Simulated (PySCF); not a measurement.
# C₃H₈AsB: runs on many settings, sound and unsound

Which settings matter for C₃H₈AsB (`CC#C[BH2-][AsH3+]`), and how do bad ones show?

Programs: PySCF 2.14.0, with density-fitted response routines of our own. Each step states its level of theory. These are calculated values for one molecule, in the gas phase or a continuum, unless marked as measured. Atoms are numbered from 0 throughout.

### 1 Starting geometry

13 atoms, charge 0, multiplicity 1; geometry from: GFN2-xTB.

Bonds of the start (Å): C0–C1 1.45, C1–C2 1.21, C2–B3 1.54, B3–As4 2.19, C0–H5 1.09, C0–H6 1.09, C0–H7 1.09, B3–H8 1.19, B3–H9 1.19, As4–H10 1.51, As4–H11 1.48, As4–H12 1.48.

### 2 Ultraviolet spectrum: HF/pcseg-1

Job settings and geometry (Å):

```
{"job": {"kind": "uv", "xc": "HF", "basis": "pcseg-1", "nstates": 1, "ntriplets": 0, "tda": true, "scf": {"level_shift": 0.9, "max_cycle": 84}}, "charge": 0, "multiplicity": 1}
C      2.637642     0.679945    -0.422531
C      1.418747     0.045408     0.041529
C      0.416290    -0.498286     0.435655
B     -0.813283    -1.247842     0.984250
As    -2.334979     0.039699     0.076881
H      3.229613     1.024338     0.426108
H      2.399381     1.537440    -1.053055
H      3.230255    -0.026926    -1.004105
H     -1.034515    -2.312721     0.508658
H     -1.016585    -1.137686     2.148525
H     -3.832032     0.173714    -0.008761
H     -2.145538     1.485463     0.353949
H     -2.159385     0.237941    -1.383424
```

With the program's defaults for keys left out, this is: TDA HF/pcseg-1, vertical, gas phase, core orbitals frozen in the response.

Started as:

```
> OMP_NUM_THREADS=1 python probes_run.py task.json out
```

The driver reads the jobs from task.json and runs them one after another.

The log of the run:

```text
final grid: 100888 points
cycle   1  E = -2376.5500638123  dE =  7.169e-02  |g| = 6.643e-01  |ddm| = 3.622e+00
cycle   2  E = -2376.6820263032  dE = -1.320e-01  |g| = 2.872e-01  |ddm| = 5.883e-01
cycle   3  E = -2376.7125392206  dE = -3.051e-02  |g| = 1.503e-01  |ddm| = 3.908e-01
cycle   4  E = -2376.7223537689  dE = -9.815e-03  |g| = 7.647e-02  |ddm| = 2.815e-01
cycle   5  E = -2376.7253420768  dE = -2.988e-03  |g| = 4.072e-02  |ddm| = 1.881e-01
cycle   6  E = -2376.7262800084  dE = -9.379e-04  |g| = 2.304e-02  |ddm| = 1.099e-01
cycle   7  E = -2376.7266153669  dE = -3.354e-04  |g| = 1.336e-02  |ddm| = 6.340e-02
cycle   8  E = -2376.7267354937  dE = -1.201e-04  |g| = 7.976e-03  |ddm| = 3.535e-02
cycle   9  E = -2376.7267799307  dE = -4.444e-05  |g| = 4.838e-03  |ddm| = 2.156e-02
cycle  10  E = -2376.7267966683  dE = -1.674e-05  |g| = 2.943e-03  |ddm| = 1.375e-02
cycle  11  E = -2376.7268029798  dE = -6.312e-06  |g| = 1.819e-03  |ddm| = 8.894e-03
cycle  12  E = -2376.7268054062  dE = -2.426e-06  |g| = 1.123e-03  |ddm| = 5.747e-03
cycle  13  E = -2376.7268063301  dE = -9.239e-07  |g| = 7.239e-04  |ddm| = 3.726e-03
cycle  14  E = -2376.7268067046  dE = -3.745e-07  |g| = 4.567e-04  |ddm| = 2.446e-03
cycle  15  E = -2376.7268068509  dE = -1.464e-07  |g| = 3.000e-04  |ddm| = 1.562e-03
cycle  16  E = -2376.7268069122  dE = -6.124e-08  |g| = 1.935e-04  |ddm| = 1.018e-03
cycle  17  E = -2376.7268069381  dE = -2.594e-08  |g| = 1.259e-04  |ddm| = 6.538e-04
cycle  18  E = -2376.7268069493  dE = -1.119e-08  |g| = 8.284e-05  |ddm| = 4.235e-04
cycle  19  E = -2376.7268069543  dE = -4.984e-09  |g| = 5.568e-05  |ddm| = 2.775e-04
cycle  20  E = -2376.7268069566  dE = -2.260e-09  |g| = 3.733e-05  |ddm| = 1.853e-04
cycle  21  E = -2376.7268069575  dE = -9.773e-10  |g| = 2.572e-05  |ddm| = 1.202e-04
level shift removed, Fock matrix diagonalised once more
converged SCF energy = -2376.7268069575

Static polarisability (au): isotropic 74.869, principal 54.611 66.898 103.098

Singlet excitations
state   eV       nm        f      main configurations
  1   5.7766    214.6   0.00007   H->L 0.61, H->L+10 0.10, H->L+6 0.10
```

It took 7.8 s on 1 thread, shared host.

Despite a large level shift, the SCF converged in 21 cycles.

Frontier orbitals and where they lie:

```csv
orbital,eV,atoms
HOMO−3,-12.94,"B3 37 %, H9 18 %, H8 18 %"
HOMO−2,-12.31,"As4 42 %, B3 23 %, C2 11 %"
HOMO−1,-9.54,"C2 36 %, C1 36 %, As4 13 %"
HOMO,-9.53,"C1 41 %, C2 38 %, H8 4 %"
LUMO,2.93,"As4 37 %, H10 25 %, B3 16 %"
LUMO+1,3.68,"As4 40 %, H12 25 %, H11 24 %"
LUMO+2,3.76,"As4 62 %, H11 18 %, H12 17 %"
```

Further results of this job:

| property | computed |
| --- | --- |
| dipole moment (D) | 3.39 |
| polarisability (Å³) | 11.09 |
| HOMO–LUMO gap (eV) | 12.46 |
| −ε(HOMO) (eV) | 9.53 |

### 3 NMR shieldings: LC-wPBE/3-21G

Same as in step 2 but for these lines:

```diff
@@ -1,2 +1,2 @@
-{"job": {"kind": "uv", "xc": "HF", "basis": "pcseg-1", "nstates": 1, "ntriplets": 0, "tda": true, "scf": {"level_shift": 0.9, "max_cycle": 84}}, "charge": 0, "multiplicity": 1}
+{"job": {"kind": "nmr", "xc": "LC-wPBE", "basis": "3-21G", "pop": true, "grid": 4}, "charge": 0, "multiplicity": 1}
 C      2.637642     0.679945    -0.422531
```

Method: GIAO LC-wPBE/3-21G NMR shielding, non-relativistic, gas phase.

The log of the run:

```text
coarse grid: 47832 points
cycle   1  E = -2367.7446935566  dE = -1.496e+00  |g| = 3.241e-01  |ddm| = 3.468e+00
cycle   2  E = -2367.7680146569  dE = -2.332e-02  |g| = 2.661e-01  |ddm| = 8.211e-01
cycle   3  E = -2367.7845067410  dE = -1.649e-02  |g| = 7.763e-02  |ddm| = 3.443e-01
cycle   4  E = -2367.7860914033  dE = -1.585e-03  |g| = 1.858e-02  |ddm| = 1.162e-01
cycle   5  E = -2367.7861994482  dE = -1.080e-04  |g| = 2.583e-03  |ddm| = 3.324e-02
cycle   6  E = -2367.7862035506  dE = -4.102e-06  |g| = 9.825e-04  |ddm| = 8.602e-03
final grid: 269784 points
cycle   7  E = -2367.7861609484  dE = -4.037e-07  |g| = 6.847e-04  |ddm| = 2.713e-03
cycle   8  E = -2367.7861610560  dE = -1.077e-07  |g| = 5.358e-04  |ddm| = 1.153e-03
cycle   9  E = -2367.7861611154  dE = -5.935e-08  |g| = 1.315e-04  |ddm| = 5.556e-04
cycle  10  E = -2367.7861611222  dE = -6.874e-09  |g| = 5.780e-05  |ddm| = 1.748e-04
cycle  11  E = -2367.7861611232  dE = -9.663e-10  |g| = 1.046e-05  |ddm| = 2.116e-04
converged SCF energy = -2367.7861611232

GIAO shielding tensors (ppm)
atom      isotropic    diamagn.    paramagn.     s11        s22        s33       span
  0 C      205.572     244.509     -38.937    198.674    199.065    218.977     20.302
  1 C      116.314     273.707    -157.393     42.272     53.642    253.029    210.757
  2 C      132.520     265.873    -133.353     54.733     60.974    281.853    227.121
  3 B      144.203     186.185     -41.982    129.469    136.446    166.695     37.225
  4 As    2124.683    2866.107    -741.424   2100.748   2118.536   2154.765     54.016
  5 H       31.431      28.995       2.436     26.235     29.392     38.665     12.430
  6 H       31.615      29.082       2.533     26.524     30.165     38.156     11.632
  7 H       31.429      28.967       2.462     26.234     29.388     38.665     12.431
  8 H       29.530      28.219       1.311     24.763     29.411     34.417      9.653
  9 H       29.528      28.264       1.264     24.766     29.410     34.407      9.641
 10 H       29.402      28.672       0.730     22.410     22.801     42.995     20.585
 11 H       29.925      30.344      -0.420     22.732     24.992     42.050     19.318
 12 H       29.925      30.390      -0.465     22.731     24.997     42.047     19.316
```

Run time: 44 s. Hardware: 1 thread, shared host.

The references, computed at this level on geometries of the same kind, shield at (ppm): 1H TMS 33.34, 13C TMS 214.0. Their shielding less the atom's gives the shift. The references are single molecules in the gas phase. Atoms listed in one row are averaged.

```csv
atoms,environment,σ (ppm),δ (ppm)
C1,alkyne carbon,116.3,97.6
C2,alkyne carbon,132.5,81.4
C0,propargylic methyl carbon,205.6,8.4
"H8, H9","hydrogen on a boron bonded to C, As",29.53,3.81
"H10, H11, H12",hydrogen on an arsenic bonded to B,29.75,3.59
"H5, H6, H7",hydrogen on a propargylic methyl carbon,31.49,1.85
B3,"boron bonded to C, As, 2 H",144.2,–
As4,"arsenic bonded to B, 3 H",2125,–
```

The run also stored atomic charges by several schemes (e):

```
atoms  Mulliken    IAO  Hirshfeld  ESP fit
   C0     -0.70  -0.46      -0.07    -0.59
   C1     -0.13  -0.05      -0.08     0.09
   C2     -0.24  -0.17      -0.16    -0.28
   B3     -0.15  -0.36      -0.03    -0.01
  As4      0.34   0.53       0.36     0.35
```

Mayer bond orders: C0–C1 0.92, C1–C2 2.99, C2–B3 0.87, B3–As4 0.55.

### 4 Shielding tensors: PBE0/pcSseg-1

Same as in step 3 but for these lines:

```diff
@@ -1,2 +1,2 @@
-{"job": {"kind": "nmr", "xc": "LC-wPBE", "basis": "3-21G", "pop": true, "grid": 4}, "charge": 0, "multiplicity": 1}
+{"job": {"kind": "nmr", "xc": "PBE0", "basis": "pcSseg-1", "pop": true, "scf": {"level_shift": 0.3}, "grid": 1}, "charge": 0, "multiplicity": 1}
 C      2.637642     0.679945    -0.422531
```

With the program's defaults for keys left out, this is: GIAO PBE0/pcSseg-1 NMR shielding, non-relativistic, gas phase.

The log of the run:

```text
final grid: 47832 points
cycle   1  E = -2378.9921476056  dE = -4.350e-01  |g| = 7.551e-01  |ddm| = 3.504e+00
cycle   2  E = -2379.0370928851  dE = -4.495e-02  |g| = 4.936e-01  |ddm| = 8.353e-01
cycle   3  E = -2379.0585986343  dE = -2.151e-02  |g| = 6.259e-02  |ddm| = 3.121e-01
cycle   4  E = -2379.0596977697  dE = -1.099e-03  |g| = 2.367e-02  |ddm| = 9.626e-02
cycle   5  E = -2379.0598485164  dE = -1.507e-04  |g| = 7.002e-03  |ddm| = 3.538e-02
cycle   6  E = -2379.0598654344  dE = -1.692e-05  |g| = 3.511e-03  |ddm| = 1.699e-02
cycle   7  E = -2379.0598699832  dE = -4.549e-06  |g| = 1.008e-03  |ddm| = 6.329e-03
cycle   8  E = -2379.0598707875  dE = -8.044e-07  |g| = 4.454e-04  |ddm| = 3.137e-03
cycle   9  E = -2379.0598709951  dE = -2.076e-07  |g| = 2.090e-04  |ddm| = 1.729e-03
cycle  10  E = -2379.0598710483  dE = -5.318e-08  |g| = 1.134e-04  |ddm| = 8.416e-04
cycle  11  E = -2379.0598710631  dE = -1.482e-08  |g| = 5.512e-05  |ddm| = 4.188e-04
cycle  12  E = -2379.0598710669  dE = -3.854e-09  |g| = 2.728e-05  |ddm| = 2.055e-04
cycle  13  E = -2379.0598710679  dE = -9.909e-10  |g| = 1.367e-05  |ddm| = 1.040e-04
level shift removed, Fock matrix diagonalised once more
converged SCF energy = -2379.0598710679

GIAO shielding tensors (ppm)
atom      isotropic    diamagn.    paramagn.     s11        s22        s33       span
  0 C      180.199     251.158     -70.959    172.101    173.152    195.343     23.242
  1 C       75.427     273.964    -198.537    -12.218      5.297    233.201    245.419
  2 C       94.665     256.887    -162.221      2.446      8.841    272.708    270.262
  3 B      124.766     187.805     -63.039    108.410    116.805    149.083     40.673
  4 As    1774.353    2878.496   -1104.144   1729.303   1741.763   1851.992    122.690
  5 H       29.617      27.541       2.077     24.496     27.891     36.465     11.969
  6 H       29.756      30.306      -0.550     24.670     28.633     35.965     11.295
  7 H       29.612      27.770       1.842     24.489     27.887     36.461     11.972
  8 H       28.664      28.549       0.115     24.771     28.368     32.852      8.080
  9 H       28.658      28.525       0.134     24.768     28.369     32.838      8.070
 10 H       27.556      27.690      -0.134     20.380     20.708     41.579     21.199
 11 H       28.490      30.584      -2.095     21.711     23.330     40.428     18.717
 12 H       28.491      30.692      -2.201     21.713     23.337     40.424     18.711
```

Run time: 34 s. Hardware: 1 thread, shared host.

This run: δ C1 111.5, C2 92.3, C0 6.7, B3 -24.7, H10 3.54, H8 3.06 ppm (means over like atoms).

### 5 NMR shieldings: OPBE/pcSseg-1 in acetonitrile

Same as in step 4 but for these lines:

```diff
@@ -1,2 +1,2 @@
-{"job": {"kind": "nmr", "xc": "PBE0", "basis": "pcSseg-1", "pop": true, "scf": {"level_shift": 0.3}, "grid": 1}, "charge": 0, "multiplicity": 1}
+{"job": {"kind": "nmr", "xc": "OPBE", "basis": "pcSseg-1", "solvent": "acetonitrile", "pop": true, "scf": {"level_shift": 0.1}}, "charge": 0, "multiplicity": 1}
 C      2.637642     0.679945    -0.422531
```

Method: GIAO OPBE/pcSseg-1 NMR shielding, non-relativistic, IEF-PCM acetonitrile.

The log of the run:

```text
final grid: 100888 points
cycle   1  E = -2380.0408882007  dE = -5.548e-01  |g| = 7.817e-01  |ddm| = 3.636e+00
cycle   2  E = -2380.0346040873  dE =  6.284e-03  |g| = 6.977e-01  |ddm| = 1.149e+00
cycle   3  E = -2380.1070802443  dE = -7.248e-02  |g| = 1.522e-01  |ddm| = 6.116e-01
cycle   4  E = -2380.1111775066  dE = -4.097e-03  |g| = 6.986e-02  |ddm| = 1.762e-01
cycle   5  E = -2380.1122339334  dE = -1.056e-03  |g| = 1.406e-02  |ddm| = 6.261e-02
cycle   6  E = -2380.1122993228  dE = -6.539e-05  |g| = 2.331e-03  |ddm| = 1.792e-02
cycle   7  E = -2380.1123010077  dE = -1.685e-06  |g| = 5.181e-04  |ddm| = 4.856e-03
cycle   8  E = -2380.1123010777  dE = -6.994e-08  |g| = 2.509e-04  |ddm| = 1.049e-03
cycle   9  E = -2380.1123010954  dE = -1.774e-08  |g| = 4.991e-05  |ddm| = 3.715e-04
cycle  10  E = -2380.1123010962  dE = -7.867e-10  |g| = 1.531e-05  |ddm| = 1.326e-04
level shift removed, Fock matrix diagonalised once more
converged SCF energy = -2380.1123010962

GIAO shielding tensors (ppm)
atom      isotropic    diamagn.    paramagn.     s11        s22        s33       span
  0 C      180.203     253.513     -73.310    170.857    171.926    197.827     26.970
  1 C       81.145     272.805    -191.661     -3.242      9.828    236.848    240.090
  2 C      100.241     255.130    -154.889     14.648     17.245    268.831    254.183
  3 B      130.755     190.963     -60.208    116.212    125.496    150.558     34.346
  4 As    1722.177    2880.021   -1157.845   1669.383   1694.687   1802.459    133.076
  5 H       29.418      28.006       1.413     24.395     27.639     36.221     11.825
  6 H       29.438      30.667      -1.229     24.430     28.177     35.709     11.279
  7 H       29.414      28.229       1.185     24.388     27.637     36.217     11.829
  8 H       29.006      28.949       0.057     25.213     28.799     33.006      7.793
  9 H       29.001      28.871       0.130     25.211     28.799     32.994      7.783
 10 H       26.848      26.777       0.072     19.766     20.010     40.769     21.003
 11 H       27.980      30.109      -2.129     21.211     22.844     39.884     18.673
 12 H       27.983      30.228      -2.245     21.215     22.854     39.881     18.667
```

Run time: 40 s. Hardware: 1 thread, shared host.

In short: σ C1 81.1, C2 100.2, C0 180.2, B3 130.8, H10 27.60, H8 29.00 ppm (means over like atoms).

### 6 TDDFT and polarisability: LC-wPBE/def2-SVPD

Same as in step 5 but for these lines:

```diff
@@ -1,2 +1,2 @@
-{"job": {"kind": "nmr", "xc": "OPBE", "basis": "pcSseg-1", "solvent": "acetonitrile", "pop": true, "scf": {"level_shift": 0.1}}, "charge": 0, "multiplicity": 1}
+{"job": {"kind": "uv", "xc": "LC-wPBE", "basis": "def2-SVPD", "nstates": 25, "ntriplets": 2, "tda": true, "scf": {"guess": "atom", "level_shift": 0.2}}, "charge": 0, "multiplicity": 1}
 C      2.637642     0.679945    -0.422531
```

Method: TDA LC-wPBE/def2-SVPD, vertical, gas phase, core orbitals frozen in the response.

The log of the run:

```text
final grid: 100888 points
cycle   1  E = -2378.8746147812  dE =  1.437e+00  |g| = 5.977e-01  |ddm| = 1.106e+01
cycle   2  E = -2378.9750825343  dE = -1.005e-01  |g| = 2.951e-01  |ddm| = 2.924e+00
cycle   3  E = -2378.9915101428  dE = -1.643e-02  |g| = 7.555e-02  |ddm| = 1.177e+00
cycle   4  E = -2378.9931633693  dE = -1.653e-03  |g| = 2.697e-02  |ddm| = 3.827e-01
cycle   5  E = -2378.9934926870  dE = -3.293e-04  |g| = 7.902e-03  |ddm| = 2.192e-01
cycle   6  E = -2378.9935397232  dE = -4.704e-05  |g| = 3.511e-03  |ddm| = 6.395e-02
cycle   7  E = -2378.9935480565  dE = -8.333e-06  |g| = 1.592e-03  |ddm| = 1.532e-02
cycle   8  E = -2378.9935497080  dE = -1.652e-06  |g| = 5.774e-04  |ddm| = 6.449e-03
cycle   9  E = -2378.9935500568  dE = -3.488e-07  |g| = 2.464e-04  |ddm| = 3.025e-03
cycle  10  E = -2378.9935501391  dE = -8.230e-08  |g| = 1.143e-04  |ddm| = 1.448e-03
cycle  11  E = -2378.9935501584  dE = -1.932e-08  |g| = 4.975e-05  |ddm| = 7.356e-04
cycle  12  E = -2378.9935501624  dE = -3.940e-09  |g| = 2.073e-05  |ddm| = 2.561e-04
cycle  13  E = -2378.9935501631  dE = -7.094e-10  |g| = 8.092e-06  |ddm| = 1.163e-04
level shift removed, Fock matrix diagonalised once more
converged SCF energy = -2378.9935501631

Static polarisability (au): isotropic 85.320, principal 63.428 77.762 114.770

Singlet excitations
state   eV       nm        f      main configurations
  1   5.4920    225.8   0.00003   H->L 0.75
  2   6.2215    199.3   0.19459   H-1->L 0.62, H->L+6 0.17
  3   6.9741    177.8   0.00011   H-1->L+6 0.68
  4   7.2175    171.8   0.00294   H->L+1 0.45, H->L+3 0.36
  5   7.3469    168.8   0.01051   H-1->L+1 0.65, H-1->L+3 0.16
  6   7.5883    163.4   0.01950   H-1->L+2 0.71
  7   7.6485    162.1   0.03896   H-1->L+3 0.55, H-1->L+1 0.16
  8   7.8249    158.4   0.00324   H->L+3 0.30, H->L+1 0.24, H-3->L 0.08
  9   7.8385    158.2   0.31014   H-2->L 0.25, H->L+6 0.16, H->L+2 0.16
 10   7.8943    157.1   0.00453   H-3->L 0.31, H->L+3 0.14, H->L+1 0.13
 11   8.0193    154.6   0.29330   H->L+2 0.76
 12   8.4414    146.9   0.00527   H->L+4 0.57, H-3->L 0.26
 13   8.5556    144.9   0.07532   H-1->L+4 0.63, H-2->L 0.10
 14   8.7297    142.0   0.31646   H-4->L 0.34, H-2->L 0.28
 15   8.9416    138.7   0.01359   H->L+5 0.59, H->L 0.08
 16   9.0711    136.7   0.02767   H-1->L+7 0.30, H-1->L+5 0.27, H-1->L+8 0.11
 17   9.1497    135.5   0.16834   H-4->L 0.26, H-2->L+1 0.11, H->L+6 0.11
 18   9.1818    135.0   0.00377   H->L+7 0.27, H->L+8 0.27, H->L+9 0.17
 19   9.3622    132.4   0.02769   H-2->L+2 0.25, H->L+7 0.22, H-3->L+1 0.10
 20   9.4002    131.9   0.01297   H-2->L+1 0.26, H-1->L+7 0.22, H-1->L+5 0.18
 21   9.4455    131.3   0.00635   H-2->L+2 0.35, H->L+7 0.15, H->L+9 0.08
 22   9.5587    129.7   0.16248   H-1->L+8 0.19, H-2->L+1 0.17, H-1->L+5 0.13
 23   9.7147    127.6   0.10504   H-3->L+2 0.30, H-1->L+9 0.19, H-1->L+8 0.12
 24   9.7307    127.4   0.02304   H->L+8 0.29, H->L+9 0.27, H-3->L+1 0.14
 25   9.7840    126.7   0.03916   H-3->L+1 0.21, H-3->L+3 0.13

Triplet excitations (Tamm-Dancoff, eV): 4.7409 5.0645
```

It took 1.7 min on 1 thread, shared host.

Key values: HOMO -9.51 eV, LUMO 1.46 eV; lowest singlet 5.49 eV.

### 7 Run by run: electronic excitations

Excitations and ground-state properties, with basis size and wall time:

```csv
run,lowest singlet (eV),brightest (eV),f,gap (eV),α (Å³),μ (D),functions,time
HF/pcseg-1,5.78,5.78,0.000,12.46,11.09,3.39,123,7.8 s
LC-wPBE/def2-SVPD,5.49,8.73,0.316,10.97,12.64,3.43,182,1.7 min
```

### 8 Side by side: NMR shifts

Shifts (ppm), means over like atoms, with basis size and wall time:

| run | C1 | C2 | C0 | H8 | H10 | H5 | functions | time |
| --- | --- | --- | --- | --- | --- | --- | --- | --- |
| LC-wPBE/3-21G | 97.6 | 81.4 | 8.4 | 3.81 | 3.59 | 1.85 | 74 | 44 s |
| PBE0/pcSseg-1 | 111.5 | 92.3 | 6.7 | 3.06 | 3.54 | 2.06 | 149 | 34 s |
| OPBE/pcSseg-1 in acetonitrile | 107.3 | 88.2 | 8.2 | 2.64 | 4.04 | 2.22 | 149 | 40 s |

### 9 Summary of results

```
                              quantity                        value
           lowest singlet (HF/pcseg-1)  5.78 eV (215 nm), f = 0.000
13C shifts against TMS (LC-wPBE/3-21G)          97.6, 81.4, 8.4 ppm
 1H shifts against TMS (LC-wPBE/3-21G)         3.81, 3.59, 1.85 ppm
   shieldings of B, As (LC-wPBE/3-21G)     B3 144.2, As4 2124.7 ppm
           range of the lowest singlet              5.49 to 5.78 eV
              range of the shift of C1            97.6 to 111.5 ppm
```

What this shows: Single values in the summary come from the first run of each kind that ended normally (HF/pcseg-1; LC-wPBE/3-21G), which need not be the best level. The first singlet state (HOMO→LUMO 0.61, HOMO→LUMO+10 0.10) lies at 5.78 eV and is dark. At LC-wPBE/3-21G: The largest span, 227 ppm, is at C2, where the paramagnetic term is -133 ppm. The lowest singlet runs from 5.49 eV (LC-wPBE/def2-SVPD) to 5.78 eV (HF/pcseg-1), while the orbital gap spans 10.97 to 12.46 eV. The lowest state need not be the same one in every run. The runs solved for a few states only, so the brightest column depends on that window. Among the atoms with a shift in every run: In ppm, C1 moves most: its shift spreads over 13.9 ppm, from 97.6 (LC-wPBE/3-21G) to 111.5 (PBE0/pcSseg-1). Spin-orbit coupling is left out, which matters for shieldings and couplings at and beside the heavy atoms.
